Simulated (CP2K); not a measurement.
# [SiNH2F2]− (SMILES N[Si-](F)F) at GFN2-xTB, part 2 of 2

CP2K 2026.2. The steps go on from the part before.

## Step 3: The distorted shape, same level

run.inp

```
&GLOBAL
   PROJECT_NAME run
   RUN_TYPE ENERGY_FORCE
   PRINT_LEVEL MEDIUM
&END GLOBAL
&FORCE_EVAL
   METHOD QUICKSTEP
   &DFT
      CHARGE -1
      MULTIPLICITY 1
      &QS
         METHOD XTB
         EPS_DEFAULT 1.0E-10
         &XTB
            GFN_TYPE TBLITE
            &TBLITE
               METHOD GFN2
            &END TBLITE
            CHECK_ATOMIC_CHARGES F
         &END XTB
      &END QS
      &POISSON
         PERIODIC NONE
         POISSON_SOLVER ANALYTIC
      &END POISSON
      &SCF
         SCF_GUESS ATOMIC
         EPS_SCF 1.0E-07
         MAX_SCF 150
         ADDED_MOS 8
         &DIAGONALIZATION
            ALGORITHM STANDARD
         &END DIAGONALIZATION
         &MIXING
            METHOD DIRECT_P_MIXING
            ALPHA 0.4
         &END MIXING
         &SMEAR ON
            METHOD FERMI_DIRAC
            ELECTRONIC_TEMPERATURE [K] 300
         &END SMEAR
      &END SCF
      &PRINT
         &MOMENTS
            PERIODIC F
            REFERENCE COM
            MAX_MOMENT 1
         &END MOMENTS
         &MO ON
            ENERGIES T
            OCCUPATION_NUMBERS T
            NDIGITS 6
            &EACH
               QS_SCF 0
            &END EACH
            ADD_LAST NUMERIC
         &END MO
         &HIRSHFELD OFF
         &END HIRSHFELD
      &END PRINT
   &END DFT
   &SUBSYS
      &CELL
         ABC [angstrom] 11.5 13.5 12.1
         PERIODIC NONE
      &END CELL
      &COORD
         UNIT bohr
         N     -1.1063137     2.5437603     0.4251714
         Si     1.2181930    -1.2954828    -0.6442832
         F      1.1264091    -2.5636780     2.3154436
         F     -1.3357340    -2.9549647    -1.6963127
         H     -0.0975023     3.7120646     1.5585157
         H     -1.6131005     3.5445593    -1.1266906
      &END COORD
      &TOPOLOGY
         &CENTER_COORDINATES
         &END CENTER_COORDINATES
      &END TOPOLOGY
   &END SUBSYS
   &PRINT
      &FORCES ON
      &END FORCES
   &END PRINT
&END FORCE_EVAL
```

On the command line:

```
$ OMP_NUM_THREADS=1 cp2k.psmp -i run.inp > run.out 2>&1
```

The log of the run:

```text
CP2K| version string:                                       CP2K version 2026.2
 CP2K| Input file name                                                   run.inp

 GLOBAL| Basis set file name                                           BASIS_SET
 GLOBAL| Potential file name                                           POTENTIAL
 GLOBAL| Coordinate file name                                      __STD_INPUT__
 GLOBAL| Method name                                                        CP2K
 GLOBAL| Project name                                                        run
 GLOBAL| Run type                                                   ENERGY_FORCE
 GLOBAL| FFT library                                                       FFTW3
 GLOBAL| Diagonalization library                                       ScaLAPACK
 GLOBAL| Global print level                                               MEDIUM
 GLOBAL| Total number of message passing processes                             1
 GLOBAL| Number of threads for this process                                    1
 GLOBAL| CPU model name                                                  UNKNOWN

 CELL| Volume [angstrom^3]:                                          1878.525000
 CELL| Vector a [angstrom]:      11.500     0.000     0.000   |a| =    11.500000
 CELL| Vector b [angstrom]:       0.000    13.500     0.000   |b| =    13.500000
 CELL| Vector c [angstrom]:       0.000     0.000    12.100   |c| =    12.100000
 CELL| Angle (b,c), alpha [degree]:                                    90.000000
 CELL| Angle (a,c), beta  [degree]:                                    90.000000
 CELL| Angle (a,b), gamma [degree]:                                    90.000000
 CELL| Numerically orthorhombic:                                             YES
 CELL| Periodicity                                                          NONE

 GENERATE|  Preliminary Number of Bonds generated:                             0
 GENERATE|  Achieved consistency in connectivity generation.

                  #####   #####        #     #   #     #       #
                 #     # #     #      #    ##### #     #   # #####  ####
                 #     # #           #       #   ###   #       #   #    #
                 #     #  #####     #        #   #  #  #   #   #   ######
                 #   # #       #   #         #   #   # #   #   #   #
                 #    #  #     #  #          #   #  #  # # #   #    #   #
                  #### #  #####  #           #   ###   ##  #   #     ###

                                   GFN2-xTB
                                 Version 0.0

 xTB| Parameter file                                             xTB1_parameters
 xTB| Basis expansion STO-NG                                                   6
 xTB| Basis expansion STO-NG for Hydrogen                                      4
 xTB| Repulsive pair potential accuracy                               0.1000E-09
 xTB| Repulsive enhancement factor                                      0.000000
 xTB| Halogen interaction potential                                            T
 xTB| Halogen interaction potential cutoff radius                         20.000
 xTB| Nonbonded interactions                                                   F
 xTB| vdW potential type:                                              DFTD3(BJ)
 xTB| D3 Dispersion: Parameter                                         dftd3.dat
 xTB| Huckel constants ks kp kd                        1.850     2.250     2.000
 xTB| Huckel constants ksp k2sh                                  2.080     2.850
 xTB| Mataga-Nishimoto exponent                                            2.000
 xTB| Repulsion potential exponent                                         1.500
 xTB| Coordination number scaling kcn(s) kcn(p) kc     0.006    -0.003    -0.005
 xTB| Electronegativity scaling                                           -0.007
 xTB| Halogen potential scaling kxr kx2                          1.300     0.440
 xTB| SCC mixer:                                                       AUTO
 xTB| tblite accuracy:                                                 1.000E+00
 xTB| tblite SCC mixer damping:                                            0.400
 xTB| tblite SCC mixer iterations:                                           250
 xTB| tblite SCC mixer memory:                                               250
 xTB| tblite SCC mixer solver:                                         GVD
 xTB| tblite SCC mixer omega0:                                         1.000E-02
 xTB| tblite SCC mixer min weight:                                     1.000E+00
 xTB| tblite SCC mixer max weight:                                     1.000E+05
 xTB| tblite SCC mixer weight factor:                                  1.000E-02

 ATOMIC KIND INFORMATION

  1. Atomic kind: N                                     Number of atoms:       1

     Orbital Basis Set                                                 N _STO-4G

       Number of orbital shell sets:                                           2
       Number of orbital shells:                                               2
       Number of primitive Cartesian functions:                                8
       Number of Cartesian basis functions:                                    4
       Number of spherical basis functions:                                    4
       Norm type:                                                              3

     AE Potential information for                                       Nitrogen
       Gaussian exponent of the core charge distribution:               3.555556
       Electronic configuration (s p d ...):                       2   3   0   0

[... 117 lines left out ...]
  Step     Update method      Time    Convergence         Total energy    Change
[... 24 lines left out ...]
  *** SCF run converged in    22 steps ***

  Core Hamiltonian energy:                                    -15.59433416417030
  Repulsive potential energy:                                   0.04645568341562
  Electrostatic energy:                                         0.18903966990918
  Self-consistent dispersion energy:                           -0.00296490709295
  Non-self consistent dispersion energy:                        0.00000057482718
  Correction for halogen bonding:                               0.00000000000000
  Electronic entropic energy:                                  -0.00000000000000
  Fermi energy:                                                -0.02839465501524

  Total energy:                                               -15.36180314311127
  Total energy (extrapolated to T->0):                        -15.36180314311127

 MULLIKEN POPULATION ANALYSIS

  # Atom   Element   Kind        Atomic population                    Net charge
       1     N          1                 5.612207                     -0.612207
       2     Si         2                 3.606412                      0.393588
       3     F          3                 7.409541                     -0.409541
       4     F          3                 7.409635                     -0.409635
       5     H          4                 0.980717                      0.019283
       6     H          4                 0.981489                      0.018511
 # Total charge                          26.000000                     -1.000000

 TB_DIPOLE| Dipole type                                             non-periodic
 TB_DIPOLE| Ref. Point [Bohr]      11.22191686      11.18002589      11.12398388
 TB_DIPOLE| Moment [a.u.]           1.36940892      -0.86669117      -0.75737319
 TB_DIPOLE| Moment [Debye]          3.48068995      -2.20290901      -1.92505044
 TB_DIPOLE| Derivative [a.u.]       0.00000000       0.00000000       0.00000000

 MO| EIGENVALUES AND OCCUPATION NUMBERS
 MO|
 MO|  Index      Eigenvalue [a.u.]        Eigenvalue [eV]             Occupation
 MO|      1              -0.595153             -16.194946               2.000000
 MO|      2              -0.551332             -15.002504               2.000000
 MO|      3              -0.362970              -9.876909               2.000000
[... 19 lines of this table left out ...]
 MO|     23               0.938345              25.533675               0.000000
 MO| Sum:                                                              26.000000
 MO| E(Fermi):           -0.028395 a.u.         -0.772658 eV
 MO| Band gap:            0.102874 a.u.          2.799357 eV

 ENERGY| Total FORCE_EVAL ( QS ) energy [hartree]            -15.361803143111274

 FORCES| Atomic forces [hartree/bohr]
 FORCES|   Atom     x               y               z               |f|
 FORCES|      1  6.46955273E-03 -4.03219653E-02 -1.09176919E-03   4.08522699E-02
 FORCES|      2 -2.48291869E-02  2.93135745E-02  1.25392152E-02   4.04104701E-02
 FORCES|      3 -1.52627880E-03  1.63875096E-03 -9.73314413E-03   9.98744844E-03
 FORCES|      4  7.92407298E-03  3.28259429E-03  5.51309724E-03   1.01961071E-02
 FORCES|      5  7.79880588E-03  3.21031708E-03 -3.81316335E-04   8.44232854E-03
 FORCES|      6  4.16303407E-03  2.87672843E-03 -6.84608279E-03   8.51324079E-03
 FORCES| Sum     3.46944695E-17 -4.38017678E-17 -4.25007252E-17
 FORCES| Total atomic force                                       7.02040790E-17

 MEMORY| Estimated peak process memory [MiB]                                 139

 -------------------------------------------------------------------------------
 ----                             MULTIGRID INFO                            ----
 -------------------------------------------------------------------------------
 total grid count     :           930              cutoff [a.u.]            1.00

 -------------------------------------------------------------------------------
 -                                                                             -
 -                                T I M I N G                                  -
 -                                                                             -
 -------------------------------------------------------------------------------
 SUBROUTINE                       CALLS  ASD         SELF TIME        TOTAL TIME
                                MAXIMUM       AVERAGE  MAXIMUM  AVERAGE  MAXIMUM
 CP2K                                 1  1.0    0.002    0.002    0.036    0.036
 qs_forces                            1  2.0    0.000    0.000    0.030    0.030
 qs_energies                          1  3.0    0.000    0.000    0.028    0.028
 scf_env_do_scf                       1  4.0    0.000    0.000    0.025    0.025
 scf_env_do_scf_inner_loop           22  5.0    0.002    0.002    0.025    0.025
 qs_scf_new_mos                      22  6.0    0.000    0.000    0.018    0.018
 cp_dbcsr_plus_fm_fm_t               24  7.9    0.000    0.000    0.010    0.010
 calculate_dm_sparse                 23  7.0    0.000    0.000    0.010    0.010
 dbcsr_multiply_generic              24  8.9    0.001    0.001    0.008    0.008
 make_m2s                            48  9.9    0.000    0.000    0.004    0.004
 copy_dbcsr_to_fm                    45  7.4    0.000    0.000    0.004    0.004
 rebuild_ks_matrix                   23  6.9    0.000    0.000    0.004    0.004
 build_tblite_ks_matrix              23  7.9    0.003    0.003    0.003    0.003
 qs_ks_update_qs_env                 22  6.0    0.000    0.000    0.003    0.003
 qs_diis_b_step                      21  7.0    0.000    0.000    0.003    0.003
 -------------------------------------------------------------------------------

 -------------------------------------------------------------------------------
```

It took 0.24 s on 1 thread of Arm Neoverse V2, shared host.

## Step 4: Results

This closing draws on all 2 parts.

At GFN2-xTB:

| quantity | value |
| --- | --- |
| first shape: total energy | -15.40358 Eh |
| first shape: HOMO energy | -2.22 eV |
| first shape: LUMO energy | 2.30 eV |
| first shape: HOMO–LUMO gap | 4.51 eV |
| first shape: largest force on an atom | 0.015 eV/Å |
| distorted shape: total energy | -15.36180 Eh |
| distorted shape: HOMO energy | -2.68 eV |
| distorted shape: LUMO energy | 0.12 eV |
| distorted shape: HOMO–LUMO gap | 2.80 eV |
| distorted shape: largest force on an atom | 2.101 eV/Å |
| energy change with the N1–Si2 bond stretched from 1.808 to 2.442 Å | 1.137 eV |

What this shows: With the N1–Si2 bond stretched from 1.808 to 2.442 Å the energy rises by 1.14 eV (110 kJ/mol).
